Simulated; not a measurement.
# SrSi2Au: what a guessed cell relaxes into, part 2 of 2

Aim: relax a trial structure of SrSi2Au and see where it ends.

DFT PBE, scalar-relativistic, plane waves, PAW. Earlier steps stand in the parts before.

**4. Final relaxation**

The end of the coarse run is made exact in the group found at a tolerance of 0.06 Å and reduced to its primitive cell.

input.yaml reads:

```yaml
crystal:
  lattice:
    - [5.1610254593, 0.0, 0.0]
    - [-2.5805127297, 4.4695791574, 0.0]
    - [0.0, 0.0, 6.0327957722]
  atoms:
    - { symbol: Sr, position: [0.0, 0.0, 0.5] }
    - { symbol: Si, position: [0.0, 0.0, 0.0] }
    - { symbol: Si, position: [0.6666666667, 0.3333333333, 0.5] }
    - { symbol: Au, position: [0.3333333333, 0.6666666667, 0.5] }
basis:
  ecutwfc: 420
kpoints:
  mp_grid: { grid: [12, 12, 8] }
hamiltonian:
  xc: pbe
scf:
  occupations: { method: gaussian, width: 0.1 }
output:
  forces: true
  stress: true
  eigenvalues: true
relax:
  adjacent_minimum: "off"
  f_tol: 0.01
  max_steps: 80
  cell: { stress_tol: 0.05 }
```

Command:

```
$ dft run input.yaml --threads 1 --pin off --max-ram 2560MiB --backend cpu --events-out ev --progress --plain --runs-dir out
```

What it wrote (excerpt; [...] marks lines left out):

```text
Warning: RAYON_NUM_THREADS=1 ignored (pool sized by the plan → 1); use --threads N
[...]
Pseudopotentials: kind: paw
Pseudopotential: Sr, paw, valence charge 10, recommended cutoff 420 eV (normal), Sr.paw
Pseudopotential: Si, paw, valence charge 4, recommended cutoff 420 eV (normal), Si.paw
Pseudopotential: Au, paw, valence charge 19, recommended cutoff 420 eV (normal), Au.paw
Functional definition: PBE
[...]
Crystal: 4 atoms, lattice volume = 139.162 Å³
Basis set: ecut = 420 eV, 2691 PW (Γ), exchange–correlation on 72×72×90 points (8 copies of the dense FFT grid, shifted against one another)
Bands: 23, of which v1, the nominal top of the filled ones, is band 19 counted from 1 (18 counted from 0)
Symmetry: 12 space group operations
Space group: P-6m2 (ITA 187), of the structure as read, at distance tolerance 5.2e-5 Å
k-points: 95 of 1152 (time reversal used)
[...]
  atom   3  Si     0.00000000     0.00000000     0.00000000
  atom   4  Au    -0.00000000    -0.00000000     0.00000000
[...]
--- Stress (GPa, compression-positive) ---
        0.010028      -0.000000       0.000000
       -0.000000       0.010028       0.000000
        0.000000       0.000000      -0.045427
  P = ⅓ Tr σ = -0.0085 GPa (-0.085 kbar)
--- Band table (eV; the first three rows and the last of 95) ---
[... band rows left out ...]
[...]
--- Relaxed structure (1 steps of the walk, 1 accepted, 1 SCFs on fresh bases) ---
  F+E_penalty+E_count = -17961.05705078 eV   max|allowed force component| = 1.365e-16 eV/Å   (the final SCF, on the basis selected at the relaxed cell)
  cell:  # Å, volume = 139.1622 Å³
    - [5.161025459339231, 2.886752297879746e-11, 0.0]
    - [-2.5805127296946155, 4.469579157351592, 0.0]
    - [0.0, 0.0, 6.0327957722]
  atoms:
    - { symbol: Sr, position: [0.0, 0.0, 0.5] }
    - { symbol: Si, position: [0.0, 0.0, 0.0] }
    - { symbol: Si, position: [0.6666666666666669, 0.33333333333333337, 0.5] }
    - { symbol: Au, position: [0.3333333333333333, 0.6666666666666667, 0.5] }
```

It took 76 s on 1 thread of Arm Neoverse V1, shared host; peak memory 0.53 GiB.

The steps of the relaxation:

| step | E - E(step 1) (eV/cell) | largest force component (eV/Å) | pressure (GPa) | volume (Å³) |
| --- | --- | --- | --- | --- |
| 1 | 0.0000 | 0.0000 | -0.01 | 139.16 |
| 2 | 0.0000 | 0.0000 | -0.01 | 139.16 |

Step 1 is the start. Step 2 repeats the geometry before it on a plane-wave basis chosen anew for that cell, so its energy need not be comparable with the rows above.

|  | before | after | change |
| --- | --- | --- | --- |
| a (Å) | 5.161 | 5.161 | 0.0 % |
| b (Å) | 5.161 | 5.161 | 0.0 % |
| c (Å) | 6.033 | 6.033 | 0.0 % |
| volume (Å³/atom) | 34.79 | 34.79 | 0.0 % |
| shortest distance (Å) | 2.980 | 2.980 | 0.0 % |
| space group (0.01 Å) | P-6m2 | P-6m2 | same |

Forces and stress were held to the start's 12 operations: a distortion of lower symmetry was not tested.

**5. Changing settings: xc_grid 1, pseudopotentials.kind nc, pseudopotentials.accuracy standard, occupations.method tetrahedron_uncorrected, ecutwfc left out, width left out**

Edit input.yaml of step 4 so:

```diff
@@ -11,3 +11,3 @@
 basis:
-  ecutwfc: 420
+  xc_grid: 1
 kpoints:
@@ -16,12 +16,8 @@
   xc: pbe
+  pseudopotentials: { kind: nc, accuracy: standard }
 scf:
-  occupations: { method: gaussian, width: 0.1 }
+  occupations: { method: tetrahedron_uncorrected }
 output:
   forces: true
+  eigenvalues: true
   stress: true
-  eigenvalues: true
-relax:
-  adjacent_minimum: "off"
-  f_tol: 0.01
-  max_steps: 80
-  cell: { stress_tol: 0.05 }
```

Command:

```
$ dft run input.yaml --threads 1 --pin off --max-ram 2560MiB --backend cpu --events-out ev --progress --plain --runs-dir out
```

What it wrote (excerpt; [...] marks lines left out):

```text
Warning: RAYON_NUM_THREADS=1 ignored (pool sized by the plan → 1); use --threads N
[...]
Pseudopotentials: kind: nc
Pseudopotential: Sr, nc, valence charge 10, recommended cutoff 925.187132 eV (normal), Sr.nc.paw (PseudoDojo's, or run here from an input of PseudoDojo's; its table is named by hamiltonian.pseudopotentials.accuracy)
Pseudopotential: Si, nc, valence charge 4, recommended cutoff 489.804952 eV (normal), Si.nc.paw (PseudoDojo's, or run here from an input of PseudoDojo's; its table is named by hamiltonian.pseudopotentials.accuracy)
Pseudopotential: Au, nc, valence charge 19, recommended cutoff 1034.032677 eV (normal), Au.nc.paw (PseudoDojo's, or run here from an input of PseudoDojo's; its table is named by hamiltonian.pseudopotentials.accuracy)
[... 1 set-up line as earlier in the session ...]
[...]
Crystal: 4 atoms, lattice volume = 139.162 Å³
Basis set: ecut = 1034.032677 eV, 10501 PW (Γ)
[...]
SCF iter   1: F=—  HF=-5202.615603 eV  |F-HF|=—  |Δ(HF+E_count)|=         —  Δρ=2.22e-1  dr2=1.55e2  ethr=3.10e-3  ⟨swp⟩=10.8  Hψ=15316  notcnv=0
[...]
SCF iter  12: F=-5190.385717 eV  HF=-5190.385717 eV  |F-HF|=2.44e-8  |Δ(HF+E_count)|=   2.20e-7  Δρ=4.33e-6  dr2=7.00e-8  ethr=2.70e-10  ⟨swp⟩=5.9  Hψ=11782  notcnv=0
[...]
SCF converged after 12 iterations
Free energy (F): -5190.385717 eV
[...]
E sigma→0 (E₀):  -5190.385717 eV
Entropy (-TS):   -0.000040 eV (-0.010 meV/atom)
Fermi energy:    4.564412 eV
[...]
--- Forces (eV/Å), atoms counted from 1 ---
  atom   1  Sr     0.00000000     0.00000000     0.00000000
  atom   2  Si     0.00000000     0.00000000     0.00000000
  atom   3  Si     0.00000000     0.00000000     0.00000000
  atom   4  Au    -0.00000000    -0.00000000     0.00000000
[...]
--- Stress (GPa, compression-positive) ---
       -0.070750      -0.000000       0.000000
       -0.000000      -0.070750       0.000000
        0.000000       0.000000       0.075111
  P = ⅓ Tr σ = -0.0221 GPa (-0.221 kbar)
--- Band table (eV; the first three rows and the last of 95) ---
[... band rows left out ...]
[...]
```

Run time: 2.2 min. Hardware: 1 thread of Arm Neoverse V1, shared host; peak memory 0.91 GiB.

```csv
run,ending,energy change,pressure (GPa),gap (eV),force (eV/Å),cycles,time
step 4,converged,-,0.0,0.00,0.00,-,76 s
variant,converged,not comparable,0.0,0.00,0.00,12,2.2 min
```

Total energies don't compare across a change of potentials; pressure, gap, moments and forces, where computed, barely move.

**6. Summary of results**

This closing draws on all 2 parts. Changes of volume or cell count from the first structure of part 1.

| quantity | value |
| --- | --- |
| symmetry at the end (tolerance 0.05 Å) | space group P-6m2 (No. 187) |
| conventional cell | a = 5.161 Å, b = 5.161 Å, c = 6.033 Å, α = 90.00°, β = 90.00°, γ = 120.00° |
| volume | 34.79 Å³/atom |
| energy over the elements | +1.03 eV/atom |
| gap on the mesh | none (metal) |

What this shows: The space group P-6m2 (No. 187) is kept, and the volume per atom grows by 55.6 % from the first guess. With a positive formation energy it can't be a ground state. No finished test with a distortion of lower symmetry is shown, so the end may be a saddle point. Spin-orbit coupling is left out for Au.
